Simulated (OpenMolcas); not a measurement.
# C8H8O (SMILES Oc1ccc(C=C)cc1), step by step, part 2 of 4

OpenMolcas 26.06. The steps go on from the part before.

## 4. The energy along one coordinate at CASPT2(2,2)/ANO-RCC-VDZ (DKH2, RICD fitting, ipea shift 0.25 Eh, pt2 variant SS) (run 3)

File step3.input:

```
* C8H8O CASPT2
>>> COPY $CurrDir/step2.RasOrb $Project.RasOrb
>>> ForEach K in (1, 2, 3, 4, 5, 6, 7, 8, 9)

&GATEWAY
 Coord=$CurrDir/point$K.xyz
 Basis=ANO-RCC-VDZ
 Group=NoSym
 RICD

&SEWARD

&RASSCF
 FileOrb=$Project.RasOrb
 Spin=1
 Nactel=2 0 0
 Inactive=31
 Ras2=2
 OrbListing=Nothing
 OrbAppear=Compact

&CASPT2
 Imaginary=0.2
 Frozen=9
>>> EndDo
```

Run with:

```
$ export MOLCAS_MEM=1860
$ pymolcas step3.input > step3.log
```

The program printed:

```text
--- Start Module: gateway ---

                                              &GATEWAY

                       available to each process: 1.9 GB of memory, 1 thread

++    Symmetry information:
      ---------------------

                    Character Table for C1

                             E
                    a        1  x, y, xy, Rz, z, xz, Ry, yz, Rx, I
--

++    Basis set information:
      ----------------------

      Basis set label: O.ANO-RCC...3S2P.

      Electronic valence basis set:
      ------------------
      Associated Effective Charge   8.000000 au
      Associated Actual Charge      8.000000 au
      Nuclear Model: Point charge

      Shell  nPrim  nBasis  Cartesian Spherical Contaminant
         s      14       3        X
         p       9       2        X

      Basis set label: C.ANO-RCC...3S2P.

      Electronic valence basis set:
      ------------------
      Associated Effective Charge   6.000000 au
      Associated Actual Charge      6.000000 au
      Nuclear Model: Point charge

      Shell  nPrim  nBasis  Cartesian Spherical Contaminant
         s      14       3        X
         p       9       2        X

      Basis set label: H.ANO-RCC...2S.

      Electronic valence basis set:
      ------------------
      Associated Effective Charge   1.000000 au
      Associated Actual Charge      1.000000 au
      Nuclear Model: Point charge

      Shell  nPrim  nBasis  Cartesian Spherical Contaminant
         s       8       2        X
--

++    Molecular structure info:
      -------------------------

                    ************************************************
                    **** Cartesian Coordinates / bohr, angstrom ****
                    ************************************************

     Center  Label                x              y              z                     x              y              z
        1      O1               5.063234      -1.432881       3.445725              2.679348      -0.758248       1.823399
        2      C2               2.948177      -0.835614       2.132743              1.560108      -0.442188       1.128599
        3      C3               2.882566      -0.787729      -0.497075              1.525388      -0.416848      -0.263041
[... 13 lines of this table left out ...]
       17      H17              0.847727      -0.295360       5.537425              0.448598      -0.156298       2.930279

                    *************************************************
                    **** InterNuclear Distances / bohr, angstrom ****
                    *************************************************

     Atom centers         bohr        angstrom
   10 H10       1 O1      1.816398        0.961197
   15 H15       7 C7      2.046005        1.082699
   17 H17       9 C9      2.046815        1.083128
[... 57 lines of this table left out ...]
    7 C7        4 C4      5.470643        2.894940
--

            Nuclear Potential Energy            404.09952188 au

--- Stop Module: gateway /rc=_RC_ALL_IS_WELL_ ---

--- Start Module: seward ---

                                              &SEWARD

                       available to each process: 1.9 GB of memory, 1 thread

               SEWARD will generate:
                  Multipole Moment integrals up to order  2
                  Kinetic Energy integrals
                  Nuclear Attraction integrals (point charge)
                  One-Electron Hamiltonian integrals
                  Velocity integrals
                  Relativistic Douglas-Kroll-Hess integrals:
                    - Parametrization         : EXP
                    - DKH order of Hamiltonian: 2
                    - DKH order of Properties : 0
                         - multipole moment operators
                         - electric potential operators
                         - contact operators
                  Orbital angular momentum around (  0.2932  -0.0850   0.3865 )
                  Velocity quadrupole around (  0.2932  -0.0850   0.3865 )
                  Atomic mean-field integrals
                  RI decomposed two-electron repulsion integrals stored Cholesky style
                   - acCD auxiliary basis
                   - CD Threshold:   1.00E-04

                   Integrals are discarded if absolute value <: 1.00E-14
                   Integral cutoff threshold is set to       <: 1.00E-16

            Nuclear Potential Energy            404.09952188 au

      Basis set specifications :
      Symmetry species         a
      Basis functions           97

--- Stop Module: seward /rc=_RC_ALL_IS_WELL_ ---
--- Module seward spent 3 seconds ---

--- Start Module: rasscf ---

                                              &RASSCF

                       available to each process: 1.9 GB of memory, 1 thread

      Header of the ONEINT file:
      --------------------------

      OrdInt status: non-squared

      Cartesian coordinates in angstrom:
      -----------------------------------------------------
      No.  Label        X            Y            Z
      -----------------------------------------------------
       1   O1         2.67934800  -0.75824800   1.82339900
       2   C2         1.56010800  -0.44218800   1.12859900
       3   C3         1.52538800  -0.41684800  -0.26304100
[... 13 lines of this table left out ...]
      17   H17        0.44859800  -0.15629800   2.93027900
      -----------------------------------------------------
      Nuclear repulsion energy =  404.09952188

++    Wave function specifications:
      -----------------------------

[... 74 lines left out ...]
      Convergence after 12 iterations
[... 12 lines left out ...]
      conf/sym  11     Coeff  Weight
[... 14 lines left out ...]
      RASSCF energy for state  1                   -382.53814571
[... 47 lines left out ...]
      Dipole Moment (debye):
[... 113 lines left out ...]
      Imaginary shift                            0.20
[... 50 lines left out ...]
      Total energy:            -383.3428303911
[... 247 lines left out ...]
                                         RASSCF iterations: Energy and convergence statistics
[... 21 lines left out ...]
      energy=    -382.564162
[... 11 lines left out ...]
++    Final optimization conditions:
[... 17 lines left out ...]
      Von Neumann Entropy (Root   1) =  0.05814
[... 105 lines left out ...]
 ###    WARNING: User changed nr of frozen orbitals.                         ###
[... 88 lines left out ...]
      Reference energy:        -382.5641619633
[... 182 lines left out ...]
      Nuclear repulsion energy =  394.24880125
[... 89 lines left out ...]
      printout of CI-coefficients larger than  0.05 for root  1
[... 9 lines left out ...]
      *                                                    Final results                                                     *
[... 19 lines left out ...]
::    RASSCF root number  1 Total energy:   -382.55957953
[... 94 lines left out ...]
      Spin density orbitals for root   1 are written to the SPDORB.1 file
[... 97 lines left out ...]
  FINAL CASPT2 RESULT:
[... 30 lines left out ...]
::    CASPT2 Root  1     Total energy:   -383.36196461
[... 240 lines left out ...]
      Note: transformation to natural orbitals
[... 8 lines left out ...]
      Natural orbitals and occupation numbers for root  1
[... 20 lines left out ...]
      Final state energy(ies):
[... 96 lines left out ...]
      Natural orbitals for root   1 are written to the RASORB.1 file
[... 72 lines left out ...]
 Compute H0 matrices for state    1
[... 33 lines left out ...]
      Reference weight:           0.75307
[... 255 lines left out ...]
      Convergence after 11 iterations
[... 12 lines left out ...]
      conf/sym  11     Coeff  Weight
[... 14 lines left out ...]
      RASSCF energy for state  1                   -382.48123261
[... 47 lines left out ...]
      Dipole Moment (debye):
[... 113 lines left out ...]
      Imaginary shift                            0.20
[... 49 lines left out ...]
      Total energy:            -383.2826856240
[... 247 lines left out ...]
                                         RASSCF iterations: Energy and convergence statistics
[... 21 lines left out ...]
      energy=    -382.433920
[... 11 lines left out ...]
++    Final optimization conditions:
[... 17 lines left out ...]
      Von Neumann Entropy (Root   1) =  0.51889
[... 105 lines left out ...]
 ###    WARNING: User changed nr of frozen orbitals.                         ###
[... 86 lines left out ...]
      Reference energy:        -382.4339197024
[... 182 lines left out ...]
      Nuclear repulsion energy =  366.10392183
[... 89 lines left out ...]
      printout of CI-coefficients larger than  0.05 for root  1
[... 9 lines left out ...]
      *                                                    Final results                                                     *
[... 19 lines left out ...]
::    RASSCF root number  1 Total energy:   -382.40384839
[... 94 lines left out ...]
      Spin density orbitals for root   1 are written to the SPDORB.1 file
[... 96 lines left out ...]
  FINAL CASPT2 RESULT:
[... 30 lines left out ...]
::    CASPT2 Root  1     Total energy:   -383.19907260
[... 240 lines left out ...]
      Note: transformation to natural orbitals
[... 8 lines left out ...]
      Natural orbitals and occupation numbers for root  1
[... 20 lines left out ...]
      Final state energy(ies):
[... 96 lines left out ...]
      Natural orbitals for root   1 are written to the RASORB.1 file
[... 72 lines left out ...]
 Compute H0 matrices for state    1
[... 32 lines left out ...]
      Reference weight:           0.75268
[... 255 lines left out ...]
      Convergence after  8 iterations
[... 12 lines left out ...]
      conf/sym  11     Coeff  Weight
[... 14 lines left out ...]
      RASSCF energy for state  1                   -382.38854419
[... 47 lines left out ...]
      Dipole Moment (debye):
[... 32 lines left out ...]
      Total        0.1035   0.1170   0.1171   0.1153   0.1173   0.1170   0.1234
--

      Natural Bond Order analysis for root number:  1

++    Natural Bond Order analysis
      ---------------------------
      Based on LoProp computed density
      -------------------------------------------------------------------------------------
      Atom A       Atom B       Bond Order
      -------------------------------------------------------------------------------------
      NBO located      0.999 non-bonded electrons on atom O1
      NBO located      0.999 non-bonded electrons on atom C2
      NBO located      0.999 non-bonded electrons on atom C3
      NBO located      1.000 non-bonded electrons on atom C4
      NBO located      0.999 non-bonded electrons on atom C5
      NBO located      0.999 non-bonded electrons on atom C6
      NBO located      1.000 non-bonded electrons on atom C7
      NBO located      1.000 non-bonded electrons on atom C8
      NBO located      0.999 non-bonded electrons on atom C9
      The remaining   28.589 electrons are to be considered as diffuse
--

--

      Average orbitals are written to the RASORB file
      Natural orbitals for root   1 are written to the RASORB.1 file
      Spin density orbitals for root   1 are written to the SPDORB.1 file

--- Stop Module: rasscf /rc=_RC_ALL_IS_WELL_ ---
--- Module rasscf spent 4 seconds ---

--- Start Module: caspt2 ---

                                              &CASPT2

                       available to each process: 1.9 GB of memory, 1 thread

 ###############################################################################
 ###    WARNING: User changed nr of frozen orbitals.                         ###
 ###############################################################################

++    Wave function specifications:
      -----------------------------

      Number of closed shell electrons          44
      Number of electrons in active shells       2
      Max number of holes in RAS1 space          0
      Max number of electrons in RAS3 space      0
      Number of inactive orbitals               22
      Number of active orbitals                  2
      Number of secondary orbitals              64
      Spin quantum number                      0.0
      State symmetry                             1
      Number of CSFs                             3
      Number of CASSCF root(s) available         1
      CASPT2 state passed to geometry opt.       1
      A file JOBMIX will be created
      This is a CASSCF or RASSCF reference function
--

++    Orbital specifications:
      -----------------------

      Symmetry species                           1
                                                 a
      Frozen orbitals                            9
      Inactive orbitals                         22
      Active orbitals                            2
      Secondary orbitals                        64
      Deleted orbitals                           0
      Number of basis functions                 97
--

++    CASPT2 specifications:
      ----------------------

      Type of calculation                        SS-CASPT2
      Fock operator                              state-specific
      IPEA shift                                 0.25
      Real shift                                 0.00
      Imaginary shift                            0.20
      The input orbitals will be transformed to quasi-canonical
--

--------------------------------------------------------------------------------
 Estimated memory requirements:
  POLY3 :                   250070
  RHS:                     1333456
  SIGMA :                  1302480
  PRPCTL:                        0
 Available workspace:    232483786

++ CASPT2 computation for group   1

********************************************************************************
 Multi-State initialization phase begins for group   1
--------------------------------------------------------------------------------
********************************************************************************
 Compute H0 matrices for state    1
--------------------------------------------------------------------------------
--------------------------------------------------------------------------------
 H0 matrices have been computed.

********************************************************************************
  CASPT2 EQUATION SOLUTION
--------------------------------------------------------------------------------

  Total nr of CASPT2 parameters:
   Before reduction:     1255310
   After  reduction:     1242249

 Variance of |WF0>:       2.1224669582

 The contributions to the second order correlation energy in atomic units.
-----------------------------------------------------------------------------------------------------------------------------
  IT.      VJTU        VJTI        ATVX        AIVX        VJAI        BVAT        BJAT        BJAI        TOTAL       RNORM
-----------------------------------------------------------------------------------------------------------------------------
   1     0.000000   -0.000015   -0.000000   -0.005450   -0.017866   -0.000024   -0.040579   -0.717277   -0.781210    0.001476
   2     0.000000   -0.000014   -0.000000   -0.005510   -0.017877   -0.000024   -0.040632   -0.717307   -0.781365    0.000180
   3     0.000000   -0.000014   -0.000000   -0.005511   -0.017877   -0.000024   -0.040632   -0.717305   -0.781363    0.000021
   4     0.000000   -0.000014   -0.000000   -0.005511   -0.017876   -0.000024   -0.040631   -0.717305   -0.781361    0.000002
-----------------------------------------------------------------------------------------------------------------------------

  FINAL CASPT2 RESULT:

      Reference energy:        -382.3885441902
      E2 (Non-variational):      -0.7813608099
      Shift correction:          -0.0064970230
      E2 (Variational):          -0.7878578329
      Total energy:            -383.1764020231
      Residual norm:              0.0000001844
      Reference weight:           0.75361

      Contributions to the CASPT2 correlation energy
      Active & Virtual Only:         -0.0000238894
      One Inactive Excited:          -0.0461416257
      Two Inactive Excited:          -0.7351952948

++ Denominators, etc.
--------------------------------------------------------------------------------------------------------------
 Report on small energy denominators, large coefficients, and large energy contributions.
CASE  SYMM ACTIVE-MIX  NON-ACTIVE INDICES          DENOMINATOR     RHS VALUE       COEFFICIENT     CONTRIBUTION
VJTU     1  Mu1.0001  In1.030                       0.27795464      0.00000001      0.00000006      0.00000000
VJTU     1  Mu1.0001  In1.031                       0.24487734     -0.00000008      0.00000079     -0.00000000
VJTU     1  Mu1.0002  In1.031                       0.26907660     -0.00000008      0.00000064     -0.00000000
[... 12 lines of this table left out ...]
BJAIM    1  Se1.037 In1.030 Se1.038 In1.031         0.96720187     -0.09246987      0.09168519     -0.00847812
--

   (Skipping property calculation,
    use PROP keyword to activate)
--

  Total CASPT2 energies:
::    CASPT2 Root  1     Total energy:   -383.17640202

  A NEW JOBIPH FILE NAMED 'JOBMIX' IS PREPARED.
********************************************************************************
--- Stop Module: caspt2 /rc=_RC_ALL_IS_WELL_ ---
--- Module caspt2 spent 2 seconds ---

>>> END FOREACH

.##################.
.# Happy landing! #.
.##################.

    Timing: Wall=99.84 User=89.75 System=8.95
```

Run time: 1.7 min. Hardware: 1 thread of AMD EPYC 7R43 (Zen 3), shared host; peak memory 0.081 GiB.

The scan, from its lowest point:

```csv
C6–C5 (Å),energy (kJ/mol)
1.315,64.4
1.461,0.0
1.607,14.2
1.826,94.3
2.118,222.3
2.483,351.2
2.922,441.8
3.506,487.8
4.382,501.4
```

[end of part 2 of 4]
